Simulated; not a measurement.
C2H6OSi, SMILES C=C[SiH2]O: vertical energies of changing the electron count, run with the program's Python interface.

Script `ip_c2h6osi.py`:
```python
"""Vertical ionisation energy and electron affinity of C2H6OSi."""

import dft
from ase import Atoms


def energy(molecule, charge=0, unpaired=0):
    calc = (
        molecule.calculation()
        .basis(gaussian="def2-SVPD")
        .functional("r2scan0")
    )
    if charge:
        calc = calc.charge(charge)
    if unpaired:
        calc = calc.spin("collinear", total=unpaired)
    return calc.run(threads=1, pin="off").report["free_energy_ev"]


def main() -> None:
    atoms = Atoms(["C", "C", "Si", "O", "H", "H", "H", "H", "H", "H"], positions=[
        (0.3883, 1.3317, -0.8383),
        (0.2881, 0.7571, 0.3376),
        (-0.5465, -0.8441, 0.6893),
        (-0.3005, -1.8706, -0.5886),
        (-0.1194, 0.9531, -1.7601),
        (0.8427, 2.3497, -0.9576),
        (0.7866, 1.2221, 1.2063),
        (0.1939, -1.4496, 1.8604),
        (-1.9423, -0.625, 1.0531),
        (0.4923, -1.8758, -0.9992),
    ])
    system = dft.Crystal.molecule_from_ase(atoms)

    # total-energy differences at one geometry
    parent = energy(system, 0, 0)
    cation = energy(system, 1, 1)
    print(f"E(N)   = {parent:.5f} eV")
    print(f"E(N-1) = {cation:.5f} eV  (1 unpaired)")
    print(f"vertical ionisation energy {cation - parent:.3f} eV")
    anion = energy(system, -1, 1)
    print(f"E(N+1) = {anion:.5f} eV  (1 unpaired)")
    print(f"vertical electron affinity {parent - anion:.3f} eV" + ("" if anion < parent else " (unbound in this basis)"))
    print(f"fundamental gap IP - EA = {cation + anion - 2 * parent:.3f} eV")


if __name__ == "__main__":
    main()
```

What does it cost to change the electron count at this fixed geometry?

At this unrelaxed geometry removing an electron costs 10.14 eV and an added one is unbound in this basis (by 1.09 eV).

The output:

```console
$ python ip_c2h6osi.py
E(N)   = -12087.41148 eV
E(N-1) = -12077.26662 eV  (1 unpaired)
vertical ionisation energy 10.145 eV
E(N+1) = -12086.31777 eV  (1 unpaired)
vertical electron affinity -1.094 eV (unbound in this basis)
fundamental gap IP - EA = 11.239 eV
```

Total energies depend on the basis set; only differences at equal settings carry meaning. The geometry is a force-field or estimated start, not a minimum of this method, and the basis set is short of its limit. All parts are taken at fixed geometry, without zero-point energy. At an unrelaxed start these energies can be a whole eV from those at the minimum, and a small affinity can change sign. A negative electron affinity means that the anion is unbound here; its size hangs on the basis and tends to about zero as the basis grows, and so does its part in any gap built on it. Timing: 110 s on 1 thread of Arm Neoverse N1, with other jobs on the host, peak memory 0.45 GiB.
